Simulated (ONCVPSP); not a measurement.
# An ONCV potential for Er, from input to tests

Task: generate the file, and judge it by its errors in other configurations, its logarithmic derivatives, its ghosts and its cutoff.

Program: ONCVPSP 4.0.1. Reference atom: LDA (Perdew-Wang 92), scalar-relativistic, spherical and spin-unpolarised. All values are calculated.

## Step 1: The atom and the settings

Typed settings, in words:

| Item | Value |
| --- | --- |
| element | erbium (Er, Z = 68) |
| type | optimised norm-conserving Vanderbilt (ONCV) |
| frozen core | [Kr] 4d10 |
| valence charge | 22 |
| reference configuration | 4f12 5s2 5p6 6s1.5 (charge +0.5) |
| partial waves | 5s+6s: rc 2.40 bohr, ncon 3, nbas 7, qcut 5.1 1/bohr, 2 projectors; 5p: rc 1.85 bohr, ncon 3, nbas 7, qcut 8.4 1/bohr, 1 projector; d scattering state at 0.31 Ha: rc 2.50 bohr, ncon 3, nbas 7, qcut 3.9 1/bohr, 2 projectors, debl 0.9 Ha; 4f: rc 0.70 bohr, ncon 4, nbas 9, qcut 20.9 1/bohr, 2 projectors, debl 2.2 Ha |
| local potential | polynomial inside 0.70 bohr (lpopt 3, dvloc0 0 Ha) |
| core correction | polynomial model core, fcfact 0.45 |

The nodes and maxima of the atom's own shells, from an earlier all-electron run, set the scale for the radii.

All-electron outer shells of the reference configuration (LDA (PZ), scalar-relativistic, ld1.x):

```json
{"shell": "5s", "level (eV)": "-55.23", "outermost node (bohr)": "0.60", "outermost maximum (bohr)": "1.11"}
{"shell": "5p", "level (eV)": "-29.73", "outermost node (bohr)": "0.65", "outermost maximum (bohr)": "1.28"}
{"shell": "6s", "level (eV)": "-6.58", "outermost node (bohr)": "1.51", "outermost maximum (bohr)": "3.22"}
{"shell": "4f", "level (eV)": "-6.53", "outermost node (bohr)": "–", "outermost maximum (bohr)": "0.51"}
{"shell": "5d", "level (eV)": "-3.86", "outermost node (bohr)": "0.73", "outermost maximum (bohr)": "2.05"}
{"shell": "6p", "level (eV)": "-3.31", "outermost node (bohr)": "1.85", "outermost maximum (bohr)": "4.34"}
```

## Step 2: The generation run

Input file Er.dat:

```
# ATOM AND REFERENCE CONFIGURATION
# atsym  z   nc   nv     iexc    psfile
  Er 68.00    9    4  -001012      upf
#
#   n    l    f
    1    0    2.00
    2    0    2.00
    2    1    6.00
    3    0    2.00
    3    1    6.00
    3    2   10.00
    4    0    2.00
    4    1    6.00
    4    2   10.00
    4    3   12.00
    5    0    2.00
    5    1    6.00
    6    0    1.50
#
# PSEUDOPOTENTIAL AND OPTIMIZATION
# lmax
    3
#
#   l,   rc,      ep,       ncon, nbas, qcut
    0    2.40    0.00    3    7    5.10
    1    1.85    0.00    3    7    8.40
    2    2.50    0.31    3    7    3.90
    3    0.70    0.00    4    9   20.90
#
# LOCAL POTENTIAL
# lloc, lpopt,  rc(5),   dvloc0
    4    3    0.70    0.00
#
# VANDERBILT-KLEINMAN-BYLANDER PROJECTORs
# l, nproj, debl
    0    2    0.60
    1    1    3.00
    2    2    0.90
    3    2    2.20
#
# MODEL CORE CHARGE
# icmod, fcfact, rcfact
    1    0.45    0.00
#
# LOG DERIVATIVE ANALYSIS
# epsh1, epsh2, depsh
   -4.00    5.00    0.02
#
# OUTPUT GRID
# rlmax, drl
    6.00    0.01
#
# TEST CONFIGURATIONS
# ncnf
    4
# nvcnf
#   n    l    f
    4
    4    3   12.00
    5    0    2.00
    5    1    6.00
    6    0    2.00
#
    4
    4    3   12.00
    5    0    2.00
    5    1    6.00
    6    0    1.00
#
    4
    4    3   12.00
    5    0    2.00
    5    1    6.00
    6    0    0.00
#
    5
    4    3   12.00
    5    0    2.00
    5    1    6.00
    6    0    1.50
    5    2    0.50
#
```

Run with:

```sh
$ oncvpsp.x < Er.dat > Er.out
```

Output in Er.out (without the consistency checks and plot data):

```text
ONCVPSP  (Optimized Norm-Conservinng Vanderbilt PSeudopotential)
scalar-relativistic version 4.0.1

#   n    l    f        energy (Ha)
    1    0    2.00    -2.1067891E+03
    2    0    2.00    -3.5406967E+02
    2    1    6.00    -3.1329359E+02
    3    0    2.00    -7.9402840E+01
    3    1    6.00    -6.7000760E+01
    3    2   10.00    -5.1449601E+01
    4    0    2.00    -1.5733925E+01
    4    1    6.00    -1.1653174E+01
    4    2   10.00    -6.1875738E+00
    4    3   12.00    -2.4018838E-01
    5    0    2.00    -2.0298816E+00
    5    1    6.00    -1.0927009E+00
    6    0    1.50    -2.4155773E-01

Reference configufation results
  iterations    35
  all-electron total energy (Ha)   -1.30780135D+04

Begin loop to  construct optimized pseudo wave functions
and semi-local pseudopoentials for all angular momenta

Calculating optimized projector #   1

 for l=   0

    Fraction of norm inside rc  0.986004
    Optimizing pswf for qcut=   5.09 a_B^-1,  ecut=  12.97 Ha
    Residual kinetic energy error=  3.82D-07 Ha

    Energy error per electron        Cutoff
         Ha          eV             Ha
         0.01000     0.27211        3.44
         0.00100     0.02721        4.64
         0.00010     0.00272        8.10
         0.00001     0.00027       10.44

Calculating optimized projector #   2

 for l=   0

    Fraction of norm inside rc  0.124548
    Optimizing pswf for qcut=   5.09 a_B^-1,  ecut=  12.97 Ha
    Residual kinetic energy error=  1.47D-06 Ha

    Energy error per electron        Cutoff
         Ha          eV             Ha
         0.01000     0.27211        2.67
         0.00100     0.02721        4.34
         0.00010     0.00272        9.27
         0.00001     0.00027       11.36

Calculating optimized projector #   1

 for l=   1

    Fraction of norm inside rc  0.775554
    Optimizing pswf for qcut=   8.39 a_B^-1,  ecut=  35.20 Ha
    Residual kinetic energy error=  7.68D-08 Ha

    Energy error per electron        Cutoff
         Ha          eV             Ha
         0.01000     0.27211       14.03
         0.00100     0.02721       20.52
         0.00010     0.00272       25.13
         0.00001     0.00027       28.73

WARNING wellstate: moderately localized bound state found for n= 5 l=  2
WARNING scattering state with energy  0.05000000
WARNING will be used for the first projector

   Wellstate for l =  2  n =  6
     eigenvalue =   0.0500
     asymptotic potential =   0.5500
     half-point radius = 13.3743

   Wellstate for l =  2  n =  7
     eigenvalue =   0.9500
     asymptotic potential =   1.4500
     half-point radius =  5.8979

Calculating optimized projector #   1

 for l=   2

    Fraction of norm inside rc  0.131959
    Optimizing pswf for qcut=   3.90 a_B^-1,  ecut=   7.61 Ha
    Residual kinetic energy error=  2.25D-04 Ha

    Energy error per electron        Cutoff
         Ha          eV             Ha
         0.01000     0.27211        4.54
         0.00100     0.02721        6.48
         0.00010     0.00272       10.82
         0.00001     0.00027       31.01

Calculating optimized projector #   2

 for l=   2

    Fraction of norm inside rc  0.127415
    Optimizing pswf for qcut=   3.90 a_B^-1,  ecut=   7.61 Ha
    Residual kinetic energy error=  1.90D-03 Ha

    Energy error per electron        Cutoff
         Ha          eV             Ha
         0.01000     0.27211        6.23
         0.00100     0.02721        8.19
         0.00010     0.00272       14.56
         0.00001     0.00027       31.98

   Wellstate for l =  3  n =  5
     eigenvalue =   1.9598
     asymptotic potential =   2.4598
     half-point radius =  2.2438

Calculating optimized projector #   1

 for l=   3

    Fraction of norm inside rc  0.506850
    Optimizing pswf for qcut=  20.92 a_B^-1,  ecut= 218.87 Ha
    Residual kinetic energy error=  4.69D-04 Ha

    Energy error per electron        Cutoff
         Ha          eV             Ha
         0.01000     0.27211      182.58
         0.00100     0.02721      208.36
         0.00010     0.00272      648.68

Calculating optimized projector #   2

 for l=   3

    Fraction of norm inside rc  0.073316
    Optimizing pswf for qcut=  20.92 a_B^-1,  ecut= 218.87 Ha
    Residual kinetic energy error=  1.13D-04 Ha

    Energy error per electron        Cutoff
         Ha          eV             Ha
         0.01000     0.27211      165.76
         0.00100     0.02721      196.22
         0.00010     0.00272      221.13
         0.00001     0.00027      395.28

Construct Vanderbilt / Kleinmman-Bylander projectors

B matrix Hermiticity error, ll=   0
   1   2    1.6561E-04

  Orthonormal projector coefficients  2.1758E+01  1.0560E+00

B matrix Hermiticity error, ll=   2
   1   2    2.7233E-05

  Orthonormal projector coefficients  7.3643E+00 -1.8691E+00

B matrix Hermiticity error, ll=   3
   1   2    6.6767E-04

  Orthonormal projector coefficients -4.3919E+01 -1.2229E+01

Model core correction analysis
  based on d2Exc/dn_idn_j

d2excae - all-electron derivatives

   -1.894372D-02   -1.176691D-02   -8.922497D-03   -9.371212D-04
   -1.176676D-02   -2.346688D-02   -2.064772D-02   -1.542465D-03
   -8.922360D-03   -2.064769D-02   -2.083328D-02   -2.014111D-03
   -9.371184D-04   -1.542477D-03   -2.014149D-03   -9.325125D-04

d2excps - pseudofunction derivatives with no core correction

   -3.978893D-02   -2.230376D-02   -1.149670D-02   -1.726980D-03
   -2.230388D-02   -2.332520D-02   -1.969852D-02   -1.663514D-03
   -1.149660D-02   -1.969835D-02   -2.252937D-02   -1.946341D-03
   -1.727004D-03   -1.663538D-03   -1.946378D-03   -9.448493D-04

rms 2nd derivative error    6.499123E-03

Polynomial model core charge

d2excps - pseudofunction derivatives with core correction

   -2.317810D-02   -1.498681D-02   -9.362013D-03   -1.143453D-03
   -1.498676D-02   -1.842256D-02   -1.766125D-02   -1.308120D-03
   -9.361870D-03   -1.766106D-02   -2.118946D-02   -1.827860D-03
   -1.143452D-03   -1.308120D-03   -1.827895D-03   -9.170019D-04

rms 2nd derivative error    2.273874E-03

Pseudoatom total energy -195.386448

Diagnostic tests using Vanderbilt-Kleinman-Bylander pseudopotentials
  1 or more projectors used as specified by nproj input data

   l    rcore       rmatch      e in        delta e   norm test  slope test

   0   2.4097620   2.4829276  -2.0298816   0.0000023   1.0001759   1.0001623
   0   2.4097620   2.4829276  -0.2415577   0.0000034   1.0000301   0.9999896

   1   1.8520939   1.9083275  -1.0927009  -0.0000057   0.9999964   1.0000054

   2   2.5128122   2.5891066   0.0500000  -0.0000642   1.0000169   1.0000169
   2   2.5128122   2.5891066   0.9500000   0.0000335   1.0002340   1.0002340

   3   0.7027326   0.7240691  -0.2401884   0.0003879   1.0004441   1.0001688
   3   0.7027326   0.7240691   1.9598116   0.0000095   1.0009035   1.0009035

 Testing for bound ghosts
   n   l    E NL Schr. Eq   E Basis Diag.   E Cutoff

       0                      -10.368910     32.98  WARNING - GHOST(-)
   1   0       -2.029879       -2.029666     32.98
   2   0       -0.241554       -0.231039     32.98

       1                       -5.692822     45.18  WARNING - GHOST(-)
   2   1       -1.092707       -1.092625     45.18

   3   2       -0.141907       -0.136920     41.10

   4   3       -0.239800       -0.175179    997.99

 Testing for highly-localized positive-energy ghosts
       l    <radius>/rc     E Basis Diag.   E Cutoff

       2        0.650200        1.343314     41.10  WARNING - GHOST(+)

Test configuration 0

   n   l     f        eae           eps        diff
   1   0  2.0000-2106.78913611
   2   0  2.0000 -354.06966680
   2   1  6.0000 -313.29358938
   3   0  2.0000  -79.40284004
   3   1  6.0000  -67.00076037
   3   2 10.0000  -51.44960111
   4   0  2.0000  -15.73392539
   4   1  6.0000  -11.65317364
   4   2 10.0000   -6.18757379
   4   3 12.0000   -0.24018838   -0.23980046    3.88D-04
   5   0  2.0000   -2.02988161   -2.02987932    2.29D-06
   5   1  6.0000   -1.09270088   -1.09270660   -5.72D-06
   6   0  1.5000   -0.24155773   -0.24155433    3.40D-06

    Total energies and differences
      AE_ref= -1.30780135D+04  AE_tst= -1.30780135D+04  dif=  0.00D+00
      PS_ref= -1.95386448D+02  PS_tst= -1.95386448D+02  dif=  2.27D-13
      PSP excitation error= -2.27D-13

Test configuration 1

   n   l     f        eae           eps        diff
   1   0  2.0000-2106.67215699
   2   0  2.0000 -353.95307264
   2   1  6.0000 -313.17693370
   3   0  2.0000  -79.28682580
   3   1  6.0000  -66.88473359
   3   2 10.0000  -51.33351785
   4   0  2.0000  -15.61764808
   4   1  6.0000  -11.53680120
   4   2 10.0000   -6.07106520
   4   3 12.0000   -0.12341987   -0.12286845    5.51D-04
   5   0  2.0000   -1.91187319   -1.91215429   -2.81D-04
   5   1  6.0000   -0.97495347   -0.97500514   -5.17D-05
   6   0  2.0000   -0.14648101   -0.14649223   -1.12D-05

    Total energies and differences
      AE_ref= -1.30780135D+04  AE_tst= -1.30781108D+04  dif= -9.72D-02
      PS_ref= -1.95386448D+02  PS_tst= -1.95483187D+02  dif= -9.67D-02
      PSP excitation error= -5.01D-04

Test configuration 2

   n   l     f        eae           eps        diff
   1   0  2.0000-2106.91793409
   2   0  2.0000 -354.19782326
   2   1  6.0000 -313.42182223
   3   0  2.0000  -79.53020368
   3   1  6.0000  -67.12813921
   3   2 10.0000  -51.57705391
   4   0  2.0000  -15.86161857
   4   1  6.0000  -11.78098718
   4   2 10.0000   -6.31555633
   4   3 12.0000   -0.36842163   -0.36829376    1.28D-04
   5   0  2.0000   -2.15957335   -2.15923035    3.43D-04
   5   1  6.0000   -1.22185042   -1.22177236    7.81D-05
   6   0  1.0000   -0.34292440   -0.34289036    3.40D-05

    Total energies and differences
      AE_ref= -1.30780135D+04  AE_tst= -1.30778674D+04  dif=  1.46D-01
      PS_ref= -1.95386448D+02  PS_tst= -1.95240530D+02  dif=  1.46D-01
      PSP excitation error=  1.96D-04

Test configuration 3

   n   l     f        eae           eps        diff
   1   0  2.0000-2107.20402776
   2   0  2.0000 -354.48193810
   2   1  6.0000 -313.70614501
   3   0  2.0000  -79.81203912
   3   1  6.0000  -67.41001563
   3   2 10.0000  -51.85913983
   4   0  2.0000  -16.14437026
   4   1  6.0000  -12.06407169
   4   2 10.0000   -6.59910254
   4   3 12.0000   -0.65246915   -0.65325964   -7.90D-04
   5   0  2.0000   -2.44743578   -2.44621694    1.22D-03
   5   1  6.0000   -1.50755623   -1.50721116    3.45D-04

    Total energies and differences
      AE_ref= -1.30780135D+04  AE_tst= -1.30774203D+04  dif=  5.93D-01
      PS_ref= -1.95386448D+02  PS_tst= -1.94793513D+02  dif=  5.93D-01
      PSP excitation error=  2.62D-04

Test configuration 4

   n   l     f        eae           eps        diff
   1   0  2.0000-2106.66091783
   2   0  2.0000 -353.94084235
   2   1  6.0000 -313.16472485
   3   0  2.0000  -79.27505712
   3   1  6.0000  -66.87295791
   3   2 10.0000  -51.32162398
   4   0  2.0000  -15.60553802
   4   1  6.0000  -11.52457272
   4   2 10.0000   -6.05860844
   4   3 12.0000   -0.11058041   -0.11132162   -7.41D-04
   5   0  2.0000   -1.89751514   -1.89871974   -1.20D-03
   5   1  6.0000   -0.96161420   -0.96157100    4.32D-05
   6   0  1.5000   -0.14364632   -0.14365284   -6.52D-06
   5   2  0.5000   -0.03477717   -0.03472182    5.54D-05

    Total energies and differences
      AE_ref= -1.30780135D+04  AE_tst= -1.30780572D+04  dif= -4.36D-02
      PS_ref= -1.95386448D+02  PS_tst= -1.95429218D+02  dif= -4.28D-02
      PSP excitation error= -8.77D-04
```

It took 6.4 s on 1 thread, shared host.

The projector energies used in the d channel were 0.050, 0.950 Ha; the program set a typed value aside.

Partial waves on a coarse radial grid (AE all-electron, PS pseudo):

```
r (bohr)    5s AE   5s PS
   0.125   0.2313  0.1782
   0.250   0.0294  0.3493
   0.375  -0.5377  0.5062
   0.500  -0.3910  0.6426
   0.625   0.0921  0.7534
   0.750   0.5526  0.8352
   0.875   0.8627  0.8862
   1.000   1.0175  0.9066
   1.125   1.0539  0.8980
   1.250   1.0130  0.8641
   1.375   0.9282  0.8095
   1.500   0.8231  0.7398
   1.625   0.7129  0.6607
   1.750   0.6068  0.5778
   1.875   0.5097  0.4957
   2.000   0.4237  0.4181
   2.125   0.3493  0.3477
   2.250   0.2861  0.2858
   2.375   0.2330  0.2329
   2.500   0.1889  0.1889
   2.625   0.1526  0.1526
   2.750   0.1229  0.1228
   2.875   0.0987  0.0987
   3.000   0.0791  0.0790
   3.125   0.0632  0.0632
   3.250   0.0505  0.0504
```

Densities times 4π (e/bohr³); a dash where the program caps the true core:

```
r (bohr)  pseudo valence  true core  model core
   0.125           6.347          –       179.6
   0.375           100.3      272.1       145.5
   0.625           40.85      82.18       63.89
   0.875           17.29       11.6       11.58
   1.125            9.03       1.41        1.41
   1.375           4.892     0.1736      0.1736
   1.625           2.492    0.02232     0.02232
   1.875            1.22   0.002986    0.002986
   2.125          0.6056  0.0004128   0.0004128
   2.375          0.3191  5.859e-05   5.859e-05
   2.625          0.1842  8.499e-06   8.499e-06
   2.875          0.1172  1.249e-06   1.249e-06
   3.125         0.08088      2e-07       2e-07
```

## Step 3: The configuration tests of the same run

4 tests are set aside: for configurations with 4f electrons this program's all-electron energy can differ from that of ld1.x by tens of meV, so the printed difference can't be read as the potential's error alone.

## Step 4: Logarithmic derivatives

Taken from the files of the generation run. The phase is arctan(r·R′/R) of the radial function R, unwrapped, with energies in Ha. A pole is an energy at which the radial function vanishes at the test radius. The pseudo phase is shifted by a multiple of π to meet the all-electron one at the reference energy. Levels narrower than the energy grid can be missing from the poles. The last column is the largest difference on the grid between −0.5 and +0.5 Ha.

| channel | radius (bohr) | reference (Ha) | poles AE | poles PS | window around the reference with phases within 0.05 rad (Ha) | largest difference near zero (rad) |
| --- | --- | --- | --- | --- | --- | --- |
| s | 2.44 | -0.24 | -1.95, 2.22 | -1.95, 2.10 | below 2.9 | 0.002 |
| p | 1.87 | -1.09 | -0.18 | -0.18 | below 1.9 | 0.002 |
| d | 2.54 | 0.05 | 0.50, 4.21 | 0.50, 4.46 | the whole range | 0.000 |
| f | 0.71 | -0.24 | none | none | the whole range | 0.000 |

Phases (rad) along the scan:

```
E (Ha)    p AE    p PS    d AE    d PS
 -3.98   1.268   1.269   1.403   1.404
 -3.50   1.221   1.222   1.389   1.389
 -3.02   1.145   1.145   1.371   1.371
 -2.54   1.001   1.000   1.347   1.347
 -2.06   0.626   0.625   1.311   1.311
 -1.58  -0.451  -0.452   1.252   1.252
 -1.10  -1.206  -1.206   1.132   1.133
 -0.62  -1.456  -1.456   0.725   0.726
 -0.14  -1.579  -1.580  -0.948  -0.948
  0.34  -1.666  -1.668  -1.497  -1.497
  0.82  -1.747  -1.752  -1.692  -1.692
  1.30  -1.843  -1.855  -1.924  -1.926
  1.78  -1.992  -2.025  -2.838  -2.812
  2.26  -2.296  -2.408  -4.226  -4.207
  2.74  -3.040  -3.336  -4.502  -4.490
  3.22  -3.897  -4.075  -4.606  -4.594
  3.70  -4.263  -4.353  -4.665  -4.652
  4.18  -4.424  -4.481  -4.710  -4.692
  4.66  -4.513  -4.557  -4.751  -4.726
```

## Step 5: Plane-wave cutoff and ghosts

From the same output: the cutoffs (Ha) at which the residual kinetic energy of the hardest occupied pseudo-wave falls to 1 and 0.1 mHa per electron are 208 Ha and 649 Ha.

The program's own ghost test: GHOST(-) flagged for s at -282.2 eV, p at -154.9 eV; GHOST(+) flagged for d at 36.6 eV.

Cutoff (Ha) at which the first wave of each channel reaches a given error (Ha per electron):

```
  error    s     p     d       f
1.0e-02  3.4  14.0   4.5   182.6
3.2e-03  4.0  17.7   5.5   196.2
1.0e-03  4.6  20.5   6.5   208.4
3.2e-04  5.6  23.0   7.4   261.4
1.0e-04  8.1  25.1  10.8   648.7
3.2e-05  9.3  27.0  25.4  1169.3
```

## Step 6: What came out

| quantity | value |
| --- | --- |
| cutoffs for 1 and 0.1 mHa per electron, occupied waves | 208 Ha and 649 Ha |
| bound ghosts | s at -282.15 eV, p at -154.91 eV |
| GHOST(+) flags | d at 37 eV |
| largest miss of a reference level | 11 meV (4f) |
| largest phase difference near zero energy, channels read | 0.002 rad |
| rms error of d²Exc/dn², without and with the model core | 6.50 and 2.27 mHa |
| projector energies reset by the program | d: 0.050, 0.950 Ha |

**Reading.** A bound ghost (s, p) makes it unfit for use: electrons can fall into a state that the atom doesn't have. The potential is very hard: the looser tolerance needs 208 Ha. The tighter tolerance needs 649 Ha, and converged work needs a cutoff nearer that. At the looser tolerance the 4f wave is the slowest; 5p needs 21 Ha. Near zero energy the phases of the channels with partial waves agree within 0.002 rad. The program also flags highly localised states, GHOST(+) (d).
